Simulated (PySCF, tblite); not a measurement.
# 3-Nitrotoluene: geometry, infrared bands, NMR shifts and electronic excitations

Aim: predict the infrared bands, NMR shifts and electronic excitations of 3-Nitrotoluene (`Cc1cccc([N+](=O)[O-])c1`).

Computed with tblite 0.8.0 and PySCF 2.14.0, with density-fitted response routines of our own, on a single molecule in the gas phase. Atoms are numbered from 0 throughout.

**1. The molecule as given**

17 atoms, charge 0, multiplicity 1; geometry from: force field or distance geometry start.

Bonds of the start (Å): C0–C1 1.49, C1–C2 1.37, C2–C3 1.38, C3–C4 1.39, C4–C5 1.38, C5–N6 1.43, N6–O7 1.27, N6–O8 1.39, C5–C9 1.37, C9–C1 1.39, C0–H10 1.13, C0–H11 1.10, C0–H12 1.12, C2–H13 1.11, C3–H14 1.08, C4–H15 1.09, C9–H16 1.08.

**2. Optimising the geometry with GFN2-xTB**

What the job is given:

```
{"job": {"kind": "relax", "xc": "GFN2-xTB", "basis": "xTB"}, "charge": 0, "multiplicity": 1}
C     -2.402600    -0.707300     0.296300
C     -1.078900    -0.062200     0.075800
C     -0.915700     1.269200    -0.201500
C      0.313300     1.852100    -0.405500
C      1.421700     1.028700    -0.282600
C      1.298500    -0.314900    -0.002900
N      2.474900    -1.116100     0.097400
O      2.355600    -2.348000     0.372100
O      3.741700    -0.565600    -0.088000
C      0.053500    -0.858300     0.190500
H     -2.960500    -0.691600    -0.687200
H     -2.300600    -1.767500     0.561500
H     -3.045300    -0.115600     0.997300
H     -1.800600     1.927100    -0.294300
H      0.452900     2.900500    -0.623400
H      2.393400     1.498800    -0.432400
H     -0.008400    -1.917200     0.416900
```

On the command line:

```bash
$ OMP_NUM_THREADS=1 python probes_run.py task.json out
```

This one command runs all jobs of the session in turn.

What it wrote:

```text
step      E/eV     max force
  0    -802.02360    6.795
  1    -802.91976    2.056
  2    -802.95754    3.008
  3    -803.01423    0.485
  4    -803.03193    0.467
  5    -803.04704    0.258
  6    -803.05348    0.172
  7    -803.05678    0.126
  8    -803.05905    0.133
  9    -803.06043    0.111
 10    -803.06130    0.070
 11    -803.06193    0.069
 12    -803.06241    0.063
 13    -803.06273    0.051
 14    -803.06291    0.027
 15    -803.06303    0.028
 16    -803.06315    0.029
 17    -803.06328    0.037
 18    -803.06341    0.031
 19    -803.06353    0.027
 20    -803.06363    0.022
 21    -803.06370    0.022
 22    -803.06374    0.019
 23    -803.06377    0.014
 24    -803.06379    0.014
 25    -803.06382    0.015
 26    -803.06384    0.014
 27    -803.06385    0.011
 28    -803.06386    0.010
 29    -803.06388    0.013
 30    -803.06389    0.014
 31    -803.06391    0.008
```

Step by step:

```csv
step,energy from step 0 (eV),largest force (eV/Å)
0,0.0000,6.7949
1,-0.8962,2.0560
2,-0.9339,3.0085
3,-0.9906,0.4847
4,-1.0083,0.4671
5,-1.0234,0.2581
6,-1.0299,0.1718
7,-1.0332,0.1259
8,-1.0354,0.1327
9,-1.0368,0.1109
10,-1.0377,0.0702
11,-1.0383,0.0686
12,-1.0388,0.0631
13,-1.0391,0.0508
14,-1.0393,0.0271
15,-1.0394,0.0277
16,-1.0395,0.0291
17,-1.0397,0.0371
18,-1.0398,0.0314
19,-1.0399,0.0272
20,-1.0400,0.0216
21,-1.0401,0.0223
22,-1.0401,0.0185
23,-1.0402,0.0137
24,-1.0402,0.0140
25,-1.0402,0.0153
26,-1.0402,0.0141
27,-1.0403,0.0114
28,-1.0403,0.0104
29,-1.0403,0.0132
30,-1.0403,0.0143
31,-1.0403,0.0081
```

Close pairs (by a distance rule), those that changed most:

| bond | before (Å) | after (Å) | change (Å) |
| --- | --- | --- | --- |
| N6–O8 | 1.394 | 1.213 | -0.181 |
| N6–O7 | 1.268 | 1.213 | -0.055 |
| C0–H10 | 1.131 | 1.090 | -0.041 |
| C0–H12 | 1.120 | 1.088 | -0.032 |
| C2–H13 | 1.107 | 1.080 | -0.026 |
| C1–C2 | 1.370 | 1.394 | +0.024 |
| C5–C9 | 1.372 | 1.389 | +0.017 |
| C5–N6 | 1.427 | 1.441 | +0.014 |

The next job starts from the end point, and lists it.

**3. Harmonic vibrations with GFN2-xTB**

What the job is given:

```
{"job": {"kind": "ir", "xc": "GFN2-xTB", "basis": "xTB"}, "charge": 0, "multiplicity": 1}
C     -2.421639    -0.693747     0.260730
C     -1.062789    -0.094824     0.079200
C     -0.923099     1.261724    -0.208161
C      0.324213     1.834224    -0.392085
C      1.465473     1.060190    -0.293212
C      1.329473    -0.291470    -0.005535
N      2.507812    -1.114144     0.102708
O      2.354574    -2.289240     0.362101
O      3.584469    -0.583805    -0.072286
C      0.080650    -0.870843     0.181409
H     -2.968106    -0.671345    -0.681582
H     -2.352709    -1.724807     0.595749
H     -2.994920    -0.123931     0.989606
H     -1.809052     1.874431    -0.288364
H      0.406954     2.887216    -0.612667
H      2.450180     1.478144    -0.431490
H      0.021517    -1.925741     0.403968
```

What it wrote:

```text
mode    cm-1     km/mol
  1      14.1      0.32
  2      37.7      0.03
  3     149.8      3.65
  4     194.8      2.45
  5     200.8      1.07
  6     345.0      1.68
  7     387.5      0.43
  8     389.3      0.25
  9     468.8     10.28
 10     496.9      0.19
 11     553.4      0.32
 12     637.7      0.10
 13     658.1      9.00
 14     725.6     62.58
 15     787.0     59.56
 16     810.5      2.87
 17     883.1      0.21
 18     912.5      0.95
 19     932.8      0.04
 20     935.2     20.82
 21     990.4      0.88
 22    1015.0      2.29
 23    1031.7     11.83
 24    1117.8     34.72
 25    1128.5     12.28
 26    1181.4      1.52
 27    1238.8     28.34
 28    1262.0     16.87
 29    1340.1    384.03
 30    1340.8    124.93
 31    1403.7     11.86
 32    1422.6      4.24
 33    1469.6     11.80
 34    1473.2      6.95
 35    1480.4      3.86
 36    1577.6      3.11
 37    1600.8     29.01
 38    1656.5    346.71
 39    3012.4     16.52
 40    3030.5     15.66
 41    3057.3     14.01
 42    3086.7     11.59
 43    3098.7      1.70
 44    3099.8     22.43
 45    3112.1      6.07
```

The strongest bands and the atoms that carry them (share of the mass-weighted mode):

| cm⁻¹ | km/mol | atoms |
| --- | --- | --- |
| 726 | 62.6 | N6 47 %, C5 12 %, H15 10 % |
| 787 | 59.6 | O7 22 %, O8 21 %, N6 20 %, C3 14 % |
| 1118 | 34.7 | H15 44 %, H16 20 % |
| 1239 | 28.3 | H16 23 %, C1 21 %, C5 18 % |
| 1340 | 384.0 | N6 35 %, O8 19 %, O7 18 % |
| 1341 | 124.9 | C1 17 %, C2 13 %, N6 12 %, C3 12 % |
| 1601 | 29.0 | C5 23 %, C2 23 %, C9 19 %, C3 15 % |
| 1656 | 346.7 | N6 65 %, O8 17 %, O7 16 % |

**4. Geometry optimisation at PBE0-D3(BJ)/def2-SVP**

The job, as its differences from that of step 3:

```diff
@@ -1,2 +1,2 @@
-{"job": {"kind": "ir", "xc": "GFN2-xTB", "basis": "xTB"}, "charge": 0, "multiplicity": 1}
+{"job": {"xc": "PBE0", "basis": "def2-SVP", "d3": "d3bj", "grid": 1, "kind": "geom"}, "charge": 0, "multiplicity": 1}
 C     -2.421639    -0.693747     0.260730
```

What it wrote:

```text
step   0  E = -475.20286071  max force = 0.013641
step   1  E = -475.20439173  max force = 0.002998
step   2  E = -475.20440036  max force = 0.001916
step   3  E = -475.20441435  max force = 0.000978
step   4  E = -475.20441273  max force = 0.000754
step   5  E = -475.20442283  max force = 0.000258
optimisation converged
```

Run time: 60 s. Hardware: 1 thread of AMD EPYC 9R45, shared host; peak memory 0.74 GiB.

Along the way:

```
step  energy from step 0 (eV)  largest force component (eV/Å)
   0                   0.0000                          0.7014
   1                  -0.0417                          0.1542
   2                  -0.0419                          0.0985
   3                  -0.0423                          0.0503
   4                  -0.0422                          0.0388
   5                  -0.0425                          0.0133
```

Close pairs (by a distance rule), those that changed most:

```csv
bond,before (Å),after (Å),change (Å)
C5–N6,1.441,1.470,+0.029
C2–H13,1.080,1.093,+0.013
C3–H14,1.079,1.092,+0.013
C0–H12,1.088,1.101,+0.012
C0–H10,1.090,1.102,+0.012
C0–H11,1.086,1.098,+0.012
C4–H15,1.079,1.090,+0.011
C9–H16,1.080,1.091,+0.011
```

The final coordinates are the input of the step that follows.

| at the end point | value |
| --- | --- |
| point group (found at 0.08 Å tolerance) | C1 |
| rotational constants (GHz, main isotopes) | 2.680, 0.988, 0.725 |
| dipole moment (D) | 4.77 |

**5. NMR shieldings: PBE0/pcSseg-1**

What the job is given:

```
{"job": {"kind": "nmr", "xc": "PBE0", "basis": "pcSseg-1"}, "charge": 0, "multiplicity": 1}
C     -2.419386    -0.854868     0.258022
C     -1.060655    -0.243257     0.081457
C     -0.920168     1.122742    -0.204963
C      0.333007     1.704394    -0.382221
C      1.487205     0.933350    -0.275755
C      1.340308    -0.418334     0.007973
N      2.546252    -1.251193     0.124435
O      2.391786    -2.431801     0.345054
O      3.616717    -0.701249    -0.007652
C      0.096879    -1.015774     0.187341
H     -2.982545    -0.842172    -0.688895
H     -2.350545    -1.898339     0.593767
H     -3.014213    -0.296372     0.996889
H     -1.816461     1.743395    -0.289729
H      0.412812     2.770732    -0.604143
H      2.486172     1.349185    -0.404289
H      0.054940    -2.082912     0.408339
```

With the program's defaults for keys left out, this is: GIAO PBE0/pcSseg-1 NMR shielding, non-relativistic, gas phase.

What it wrote:

```text
coarse grid: 15176 points
cycle   1  E = -475.1521876437  dE =  2.107e+00  |g| = 1.171e+00  |ddm| = 4.241e+00
cycle   2  E = -474.6178575044  dE =  5.343e-01  |g| = 2.173e+00  |ddm| = 2.190e+00
cycle   3  E = -475.3973469259  dE = -7.795e-01  |g| = 1.425e-01  |ddm| = 1.466e+00
cycle   4  E = -475.3989498367  dE = -1.603e-03  |g| = 1.161e-01  |ddm| = 2.475e-01
cycle   5  E = -475.4023711620  dE = -3.421e-03  |g| = 2.740e-02  |ddm| = 1.290e-01
cycle   6  E = -475.4025563451  dE = -1.852e-04  |g| = 5.081e-03  |ddm| = 2.932e-02
cycle   7  E = -475.4025609646  dE = -4.620e-06  |g| = 2.879e-03  |ddm| = 6.246e-03
final grid: 149472 points
cycle   8  E = -475.4818205677  dE = -1.500e-05  |g| = 1.552e-02  |ddm| = 5.703e-02
cycle   9  E = -475.4817062537  dE =  1.143e-04  |g| = 2.946e-02  |ddm| = 3.690e-02
cycle  10  E = -475.4818603084  dE = -1.541e-04  |g| = 6.029e-03  |ddm| = 2.475e-02
cycle  11  E = -475.4818674201  dE = -7.112e-06  |g| = 9.661e-04  |ddm| = 5.133e-03
cycle  12  E = -475.4818675864  dE = -1.663e-07  |g| = 2.155e-04  |ddm| = 7.314e-04
cycle  13  E = -475.4818675952  dE = -8.804e-09  |g| = 8.697e-05  |ddm| = 3.101e-04
cycle  14  E = -475.4818675971  dE = -1.909e-09  |g| = 2.543e-05  |ddm| = 1.048e-04
cycle  15  E = -475.4818675972  dE = -1.470e-10  |g| = 7.904e-06  |ddm| = 2.955e-05
converged SCF energy = -475.4818675972

GIAO shielding tensors (ppm)
atom      isotropic    diamagn.    paramagn.     s11        s22        s33       span
  0 C      161.406     244.041     -82.636    141.595    155.060    187.561     45.966
  1 C       39.799     261.783    -221.984    -59.287      5.627    173.058    232.345
  2 C       43.320     252.684    -209.364    -65.471     30.463    164.966    230.438
  3 C       50.561     255.600    -205.039    -56.031     34.039    173.675    229.705
  4 C       57.265     254.284    -197.019    -34.511     26.253    180.054    214.564
  5 C       31.971     256.691    -224.721    -48.212     36.911    107.213    155.425
  6 N     -128.215     311.653    -439.868   -271.497   -166.935     53.788    325.284
  7 O     -280.511     398.000    -678.510   -628.620   -424.057    211.145    839.766
  8 O     -282.706     396.849    -679.555   -631.385   -425.993    209.261    840.646
  9 C       54.255     253.363    -199.108    -34.333     33.362    163.736    198.068
 10 H       28.556      27.225       1.332     24.392     26.741     34.536     10.144
 11 H       29.049      28.613       0.436     23.932     28.677     34.538     10.605
 12 H       28.637      27.464       1.173     23.973     27.451     34.486     10.513
 13 H       23.648      32.047      -8.399     20.168     22.601     28.175      8.006
 14 H       23.707      30.252      -6.545     20.143     24.486     26.493      6.350
 15 H       22.892      29.912      -7.019     18.909     23.772     25.996      7.088
 16 H       22.901      31.880      -8.979     18.645     22.558     27.501      8.856
```

Run time: 23 s. Hardware: 1 thread of AMD EPYC 9R45, shared host; peak memory 1.1 GiB.

The references, computed at this level on geometries of the same kind, shield at (ppm): 1H TMS 31.27, 13C TMS 184.4, 15N NH3 265.7, 17O H2O 334.6. Their shielding less the atom's gives the shift. The references are single molecules in the gas phase, so shifts against H2O, NH3, PH3, H3PO4 or CFCl3 are not on the usual liquid scales and can be off by tens of ppm. Atoms listed in one row are averaged.

```
        atoms                                      environment  σ (ppm)  δ (ppm)  δ scaled to CDCl3
           C5                 aromatic carbon bearing nitrogen     32.0    152.4              147.5
           C1                      substituted aromatic carbon     39.8    144.6              139.9
           C2                                      aromatic CH     43.3    141.1              136.5
           C3                                      aromatic CH     50.6    133.8              129.5
           C9                                      aromatic CH     54.3    130.2              125.9
           C4                                      aromatic CH     57.3    127.1              123.0
           C0                methyl carbon on an aromatic ring    161.4     23.0               21.8
          H15                       hydrogen on an aromatic CH    22.89     8.37               8.15
          H16                       hydrogen on an aromatic CH    22.90     8.37               8.14
          H13                       hydrogen on an aromatic CH    23.65     7.62               7.44
          H14                       hydrogen on an aromatic CH    23.71     7.56               7.38
H10, H11, H12  hydrogen on a methyl carbon on an aromatic ring    28.75     2.52               2.60
           N6                                   nitro nitrogen   -128.2    393.9                  –
       O7, O8                               oxygen bonded to N   -281.6    616.2                  –
```

The scaled column applies a straight-line fit of computed shieldings to shifts measured in CDCl3 (root-mean-square error 0.21 ppm for H, 2.0 ppm for C).

The run also stored atomic charges by several schemes (e):

```csv
atoms,Mulliken,IAO,Hirshfeld,ESP fit
C0,-0.14,-0.42,-0.11,-0.59
C1,-0.33,0.02,0.02,0.45
C2,-0.02,-0.14,-0.04,-0.36
C3,-0.07,-0.14,-0.04,-0.05
C4,-0.01,-0.14,-0.05,-0.29
C5,0.07,0.02,0.02,0.16
N6,0.24,0.57,0.24,0.71
"O7, O8",-0.31,-0.39,-0.19,-0.42
C9,0.05,-0.15,-0.05,-0.45
```

Mayer bond orders: C0–C1 1.07, C1–C2 1.39, C2–C3 1.45, C3–C4 1.41, C4–C5 1.40, C5–N6 0.75, N6–O7 1.58, N6–O8 1.58, C5–C9 1.39, C9–C1 1.39.

Ring of atoms C1, C2, C3, C4, C5, C9: NICS(0) -9.4, NICS(1) -11.3, NICS(1)zz -27.1 ppm (means of both faces).

(Continued in part 2 of 2.)
